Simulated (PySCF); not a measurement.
# C₅H₅MnN₅ (+3): ligand-field states, part 2 of 2

PySCF 2.14.0. Atoms count from 0. Earlier steps stand in the parts before.

## (5) Ligand-field states: state-averaged CASSCF (apical angle at 105°)

Job settings and geometry (Å):

```
{"job": {"kind": "lf", "basis": {"metal": "x2c-TZVPall", "ligand": "x2c-SVPall"}, "nevpt": true, "reuse": true}, "charge": 3, "metal": "Mn", "open_shell": "d4"}
Mn     0.000000     0.000000     0.000000
N      0.000000     0.000000     2.005000
C      0.000000     0.000000     3.155000
H      0.000000     0.000000     4.235000
N      1.936681     0.000000    -0.518932
C      3.047496     0.000000    -0.816574
H      4.090696     0.000000    -1.096099
N     -1.936681     0.000000    -0.518932
C     -3.047496     0.000000    -0.816574
H     -4.090696     0.000000    -1.096099
N      0.000000     1.936681    -0.518932
C      0.000000     3.047496    -0.816574
H      0.000000     4.090696    -1.096099
N     -0.000000    -1.936681    -0.518932
C     -0.000000    -3.047496    -0.816574
H     -0.000000    -4.090696    -1.096099
```

Level: state-averaged CASSCF of the metal d shell, SC-NEVPT2 on the averaged canonical orbitals, state-interaction spin-orbit coupling.

Output:

```text
basis functions 213, electrons 92, active (4e, 5o)
start from the orbitals of the previous structure
stage 1: DIIS on the effective Fock matrix, level shift 0.30
cycle   1  E = -1610.5245245903  dE = -1.611e+03  max|g| = 2.250e+00
cycle   2  E = -1619.3063492889  dE = -8.782e+00  max|g| = 8.090e-01
cycle   3  E = -1620.2532969510  dE = -9.469e-01  max|g| = 2.645e-01
cycle   4  E = -1620.2017344753  dE =  5.156e-02  max|g| = 4.222e-01
cycle   5  E = -1620.2798645261  dE = -7.813e-02  max|g| = 2.214e-01
cycle   6  E = -1620.4121718903  dE = -1.323e-01  max|g| = 7.347e-02
cycle   7  E = -1620.3320140468  dE =  8.016e-02  max|g| = 2.549e-01
cycle   8  E = -1620.1553019191  dE =  1.767e-01  max|g| = 5.215e-01
cycle   9  E = -1619.8704099724  dE =  2.849e-01  max|g| = 8.491e-01
cycle  10  E = -1619.5989374876  dE =  2.715e-01  max|g| = 1.037e+00
cycle  11  E = -1619.2459455438  dE =  3.530e-01  max|g| = 1.111e+00
cycle  12  E = -1618.9028265917  dE =  3.431e-01  max|g| = 1.264e+00
cycle  13  E = -1618.4743244021  dE =  4.285e-01  max|g| = 1.520e+00
cycle  14  E = -1617.7170701036  dE =  7.573e-01  max|g| = 1.877e+00
cycle  15  E = -1616.4287688037  dE =  1.288e+00  max|g| = 2.408e+00
stage 2: quasi-Newton rotations from the point of smallest gradient
cycle  17  E = -1620.4296710464  dE = -1.750e-02  max|g| = 6.411e-02
cycle  18  E = -1620.4334755775  dE = -3.805e-03  max|g| = 1.057e-02
cycle  19  E = -1620.4337860769  dE = -3.105e-04  max|g| = 2.586e-03
cycle  20  E = -1620.4338164064  dE = -3.033e-05  max|g| = 2.309e-03
cycle  21  E = -1620.4338234926  dE = -7.086e-06  max|g| = 1.254e-03
cycle  22  E = -1620.4338255377  dE = -2.045e-06  max|g| = 3.106e-04
cycle  23  E = -1620.4338259156  dE = -3.779e-07  max|g| = 1.684e-04
cycle  24  E = -1620.4338260125  dE = -9.688e-08  max|g| = 9.559e-05
cycle  25  E = -1620.4338260325  dE = -2.007e-08  max|g| = 1.852e-05
cycle  26  E = -1620.4338260342  dE = -1.659e-09  max|g| = 6.333e-06
converged average energy = -1620.4338260342

 mult deg   label        CASSCF/cm-1   NEVPT2/cm-1
   5   1   5B1                 0.0           0.0
   5   1   5A1             10167.6       12509.9
   3   1   3A2             18499.9       15693.0
   3   2   3E              19318.5       16895.7
   5   2   5E              15530.9       19079.5
   5   1   5B2             16235.7       20322.8
   3   1   3B1             22344.6       21293.2
   3   2   3E              23500.0       21381.0
   3   1   3A2             24867.6       22959.0
   3   1   3A1             25849.6       24448.7
   1   1   1B2             29602.2       25420.7
   3   1   3B1             28407.5       26002.6
   1   2   1E              30293.3       27568.4
   1   1   1B1             30133.8       27578.2
   1   1   1A1             30289.0       27872.9
   3   1   3B2             30247.9       29650.8
   1   2   1E              33133.6       30061.8
   3   2   3E              32243.6       31675.3
   1   1   1A1             36584.5       33041.0
   3   1   3A1             33210.7       33496.7
   3   2   3E              32979.5       33891.4
   1   1   1B1             36651.2       34623.3
   1   1   1A1             38600.7       35887.1
   1   1   1A2             38067.1       35894.0
   3   1   3B1             36117.4       36318.8
   3   2   3E              36869.6       37525.1
   3   1   3A1             38367.2       38212.3
   3   1   3A2             37043.2       39298.0
   3   2   3E              37752.2       39478.7
   1   1   1B2             40325.7       39839.0
   3   1   3B2             37806.9       39892.6
   1   2   1E              42283.9       42034.3
   1   1   1A1             45559.8       42811.4
   3   2   3E              42262.7       43452.0
   3   1   3A2             41920.2       43620.7
   3   1   3B1             44924.9       43651.2
   1   1   1B1             45284.6       44042.7
   3   1   3B2             46966.4       44312.5
   3   2   3E              46375.2       44442.9
   3   1   3A1             45783.5       45005.8
   3   1   3B2             44473.6       45665.2
   1   2   1E              45160.4       45907.8
   3   1   3A2             45063.9       46973.0
   3   2   3E              48229.9       50102.7
   1   1   1B2             53670.9       50491.3
   1   1   1B2             48769.6       50801.2
   1   2   1E              52401.1       51234.1
   1   1   1A1             51943.8       51337.8
   1   1   1A2             50676.3       52155.4
   1   2   1E              55404.2       53640.9
   1   1   1B1             53660.1       53945.0
   1   1   1A2             57541.7       55243.7
   1   2   1E              57294.9       56146.6
   1   1   1A1             60263.6       58024.2
   1   1   1B1             61800.8       59655.0
   3   1   3A2             65141.2       60496.9
   3   2   3E              65275.7       61668.2
   1   2   1E              63696.2       62043.6
   3   1   3A2             68090.0       63222.1
   3   1   3B1             70408.0       66105.8

spin-orbit levels / cm-1
      0.00  x1  5B1 1.00
      0.03  x1  5B1 1.00
      8.94  x2  5B1 1.00
     11.91  x1  5B1 1.00
  12458.65  x1  5A1 0.98
  12471.15  x2  5A1 0.99
  12507.80  x1  5A1 1.00
  12507.86  x1  5A1 1.00
  15717.42  x1  3A2 0.98
  15718.84  x2  3A2 0.99
  16779.15  x1  3E 0.99
  16790.71  x1  3E 1.00
  16908.81  x2  3E 0.99
  17018.45  x1  3E 0.99
  17038.61  x1  3E 1.00
  18912.42  x2  5E 0.99
  18954.79  x1  5E 0.96
  18959.92  x1  5E 0.98
  19030.86  x2  5E 0.96
  19109.56  x1  5E 0.96
  19144.64  x1  5E 0.98
  19240.11  x2  5E 0.99
  20335.71  x1  5B2 0.99
  20336.41  x1  5B2 0.99
  20337.10  x2  5B2 0.97
  20337.69  x1  5B2 0.96
  21215.85  x1  3E 0.93
  21288.11  x1  3E 0.98
  21301.97  x2  3B1 0.97
  21304.96  x1  3B1 0.94 3E 0.05
```

It took 46 s on 1 thread of Arm Neoverse N1, shared host; peak memory 0.6 GiB.

From this job:

```csv
quantity,value
spin-orbit constant ζ,335 cm⁻¹
```

Powder susceptibility:

```csv
T (K),χT (cm³ K/mol),μ(eff)
2,2.255,4.25
20,2.925,4.84
100,2.964,4.87
300,2.974,4.88
```

## (6) Ligand-field states: state-averaged CASSCF (apical angle at 110°)

Job settings and geometry (Å):

```
{"job": {"kind": "lf", "basis": {"metal": "x2c-TZVPall", "ligand": "x2c-SVPall"}, "nevpt": true, "reuse": true}, "charge": 3, "metal": "Mn", "open_shell": "d4"}
Mn     0.000000     0.000000     0.000000
N      0.000000     0.000000     2.005000
C      0.000000     0.000000     3.155000
H      0.000000     0.000000     4.235000
N      1.884084     0.000000    -0.685750
C      2.964730     0.000000    -1.079074
H      3.979598     0.000000    -1.448455
N     -1.884084     0.000000    -0.685750
C     -2.964730     0.000000    -1.079074
H     -3.979598     0.000000    -1.448455
N      0.000000     1.884084    -0.685750
C      0.000000     2.964730    -1.079074
H      0.000000     3.979598    -1.448455
N     -0.000000    -1.884084    -0.685750
C     -0.000000    -2.964730    -1.079074
H     -0.000000    -3.979598    -1.448455
```

Level: state-averaged CASSCF of the metal d shell, SC-NEVPT2 on the averaged canonical orbitals, state-interaction spin-orbit coupling.

Output:

```text
basis functions 213, electrons 92, active (4e, 5o)
start from the orbitals of the previous structure
stage 1: DIIS on the effective Fock matrix, level shift 0.30
cycle   1  E = -1615.8300536134  dE = -1.616e+03  max|g| = 2.037e+00
cycle   2  E = -1619.9090671761  dE = -4.079e+00  max|g| = 5.820e-01
cycle   3  E = -1620.3108998105  dE = -4.018e-01  max|g| = 2.163e-01
cycle   4  E = -1620.3497946124  dE = -3.889e-02  max|g| = 2.954e-01
cycle   5  E = -1620.3605729180  dE = -1.078e-02  max|g| = 1.959e-01
cycle   6  E = -1620.3789813614  dE = -1.841e-02  max|g| = 1.942e-01
cycle   7  E = -1620.3999647731  dE = -2.098e-02  max|g| = 9.639e-02
cycle   8  E = -1620.4116220676  dE = -1.166e-02  max|g| = 1.545e-01
cycle   9  E = -1620.3996117878  dE =  1.201e-02  max|g| = 1.731e-01
cycle  10  E = -1620.3802642076  dE =  1.935e-02  max|g| = 2.002e-01
cycle  11  E = -1620.3328060211  dE =  4.746e-02  max|g| = 2.726e-01
cycle  12  E = -1620.2309491810  dE =  1.019e-01  max|g| = 3.944e-01
cycle  13  E = -1619.7507053021  dE =  4.802e-01  max|g| = 8.301e-01
cycle  14  E = -1618.6668331843  dE =  1.084e+00  max|g| = 1.576e+00
cycle  15  E = -1617.2118129240  dE =  1.455e+00  max|g| = 2.233e+00
stage 2: quasi-Newton rotations from the point of smallest gradient
cycle  17  E = -1620.4224772658  dE = -2.251e-02  max|g| = 4.924e-02
cycle  18  E = -1620.4254426909  dE = -2.965e-03  max|g| = 4.446e-02
cycle  19  E = -1620.4271873078  dE = -1.745e-03  max|g| = 3.043e-03
cycle  20  E = -1620.4272237887  dE = -3.648e-05  max|g| = 2.272e-03
cycle  21  E = -1620.4272319947  dE = -8.206e-06  max|g| = 1.335e-03
cycle  22  E = -1620.4272337839  dE = -1.789e-06  max|g| = 4.174e-04
cycle  23  E = -1620.4272342224  dE = -4.385e-07  max|g| = 2.035e-04
cycle  24  E = -1620.4272343215  dE = -9.908e-08  max|g| = 5.696e-05
cycle  25  E = -1620.4272343340  dE = -1.250e-08  max|g| = 1.520e-05
cycle  26  E = -1620.4272343348  dE = -8.363e-10  max|g| = 5.163e-06
converged average energy = -1620.4272343348

 mult deg   label        CASSCF/cm-1   NEVPT2/cm-1
   5   1   5B1                 0.0           0.0
   5   1   5A1              9620.5       12086.8
   3   1   3A2             18796.7       16169.6
   5   2   5E              13219.4       16485.7
   3   2   3E              20496.7       18740.9
   5   1   5B2             15373.5       19410.4
   3   2   3E              22394.4       19890.4
   3   1   3B1             22212.2       21213.9
   3   1   3A2             24731.9       22848.5
   3   1   3A1             25659.1       24343.7
   1   1   1B2             29776.6       25766.2
   3   1   3B1             28083.4       25776.3
   1   1   1B1             30272.8       27883.7
   1   1   1A1             30503.5       28263.2
   1   2   1E              32439.8       28807.5
   1   2   1E              30895.7       28989.5
   3   1   3B2             29757.0       29294.7
   3   2   3E              30720.0       29951.7
   1   1   1A1             36136.4       32484.8
   3   1   3A1             32681.0       33033.4
   3   2   3E              32771.3       34089.4
   1   1   1B1             36308.1       34432.4
   1   1   1A1             37878.2       35465.3
   3   1   3B1             35199.8       35598.4
   1   1   1A2             37805.0       35762.3
   3   2   3E              35246.8       36263.3
   3   2   3E              36060.1       37050.9
   3   1   3A1             37752.7       37691.2
   3   1   3A2             35535.5       37741.3
   3   1   3B2             36958.0       39038.5
   1   1   1B2             39829.8       39474.7
   3   1   3B1             42516.9       40530.8
   3   1   3A2             39383.3       40836.4
   3   2   3E              40122.5       41083.7
   1   1   1A1             45283.0       42422.9
   1   2   1E              42294.4       42479.1
   3   2   3E              44602.3       43200.0
   3   1   3B2             45910.4       43406.0
   1   1   1B1             44663.9       43409.1
   1   2   1E              43280.5       43669.1
   3   1   3A1             44922.7       44045.5
   3   1   3B2             42848.7       44151.2
   3   1   3A2             43834.6       45747.3
   3   2   3E              46182.4       47581.0
   1   1   1A2             47322.6       48473.0
   1   2   1E              50350.7       48871.5
   1   1   1B2             47766.9       49759.1
   1   1   1B2             53135.0       49963.4
   1   1   1A1             50816.5       50276.6
   1   1   1B1             51672.1       51658.2
   1   2   1E              56165.3       53316.4
   1   1   1A2             56552.7       53922.7
   1   2   1E              53919.2       54029.5
   1   1   1A1             58439.1       57519.2
   1   1   1B1             60726.3       58849.2
   3   1   3A2             64212.2       59067.4
   3   2   3E              63725.0       59288.2
   1   2   1E              61469.0       59739.0
   3   1   3A2             66926.2       62052.3
   3   2   3E              68392.9       64211.0

spin-orbit levels / cm-1
      0.00  x1  5B1 1.00
      0.03  x1  5B1 1.00
      8.67  x2  5B1 1.00
     11.56  x1  5B1 1.00
  12037.39  x1  5A1 0.99
  12049.63  x2  5A1 0.99
  12085.78  x1  5A1 1.00
  12085.83  x1  5A1 1.00
  16172.61  x2  3A2 0.92 5E 0.07
  16176.03  x1  3A2 0.97
  16336.54  x2  5E 0.93 3A2 0.07
  16382.70  x1  5E 0.99
  16397.66  x1  5E 0.97
  16467.86  x2  5E 0.98
  16549.33  x1  5E 0.98
  16567.37  x1  5E 0.99
  16659.75  x2  5E 1.00
  18641.11  x1  3E 0.99
  18658.49  x1  3E 0.99
  18752.49  x2  3E 0.99
  18819.38  x1  3E 0.99
  18857.49  x1  3E 1.00
  19416.91  x1  5B2 0.99
  19418.01  x2  5B2 0.99
  19421.97  x1  5B2 0.98
  19423.10  x1  5B2 0.98
  19700.49  x1  3E 0.94
  19753.11  x1  3E 0.98
  19930.22  x2  3E 0.97
  20108.26  x1  3E 0.99
```

Wall time 46 s (1 thread of Arm Neoverse N1, shared host); peak memory 0.6 GiB.

Key values:

```csv
quantity,value
spin-orbit constant ζ,334 cm⁻¹
```

Powder susceptibility:

```csv
T (K),χT (cm³ K/mol),μ(eff)
2,2.261,4.25
20,2.923,4.83
100,2.961,4.87
300,2.971,4.87
```

## (7) The runs side by side

From the NEVPT2 states (cm⁻¹; the spread is that of the fitted one-electron ligand-field levels):

```csv
step,setting,ground state,next state,orbital spread,Racah B,ζ,"μ(eff), 300 K"
2,as given,5B1,5A1 at 12673,16914,982,336,4.88
3,apical angle at 90,5B1,5A1 at 12139,19043,995,338,4.88
4,apical angle at 95,5B1,5A1 at 12549,18309,992,337,4.88
5,apical angle at 105,5B1,5A1 at 12510,15969,969,335,4.88
6,apical angle at 110,5B1,5A1 at 12087,15084,953,334,4.87
```

## (8) What came out

What follows sums up all 2 parts.

| quantity | value |
| --- | --- |
| spin-orbit constant ζ (step 2, state-averaged CASSCF) | 336 cm⁻¹ |
| ground multiplicity, μ(eff) at 300 K (step 2, 5 donors at 2.00 to 2.01 Å) | 5, 4.88 μB |
| ground multiplicity, μ(eff) at 300 K (step 3, 5 donors at 2.00 Å) | 5, 4.88 μB |
| ground multiplicity, μ(eff) at 300 K (step 4, 5 donors at 2.00 Å) | 5, 4.88 μB |
| ground multiplicity, μ(eff) at 300 K (step 5, 5 donors at 2.00 Å) | 5, 4.88 μB |
| ground multiplicity, μ(eff) at 300 K (step 6, 5 donors at 2.00 to 2.01 Å) | 5, 4.87 μB |

In words: In step 2, χT goes from 2.24 at 2 K to 2.98 cm³ K/mol at 300 K, as higher levels fill or mix in. The spread of the ligand-field levels runs from 15084 cm⁻¹ (apical angle at 110) to 19043 cm⁻¹ (apical angle at 90); μ(eff) at 300 K: 4.87 to 4.88 μB.
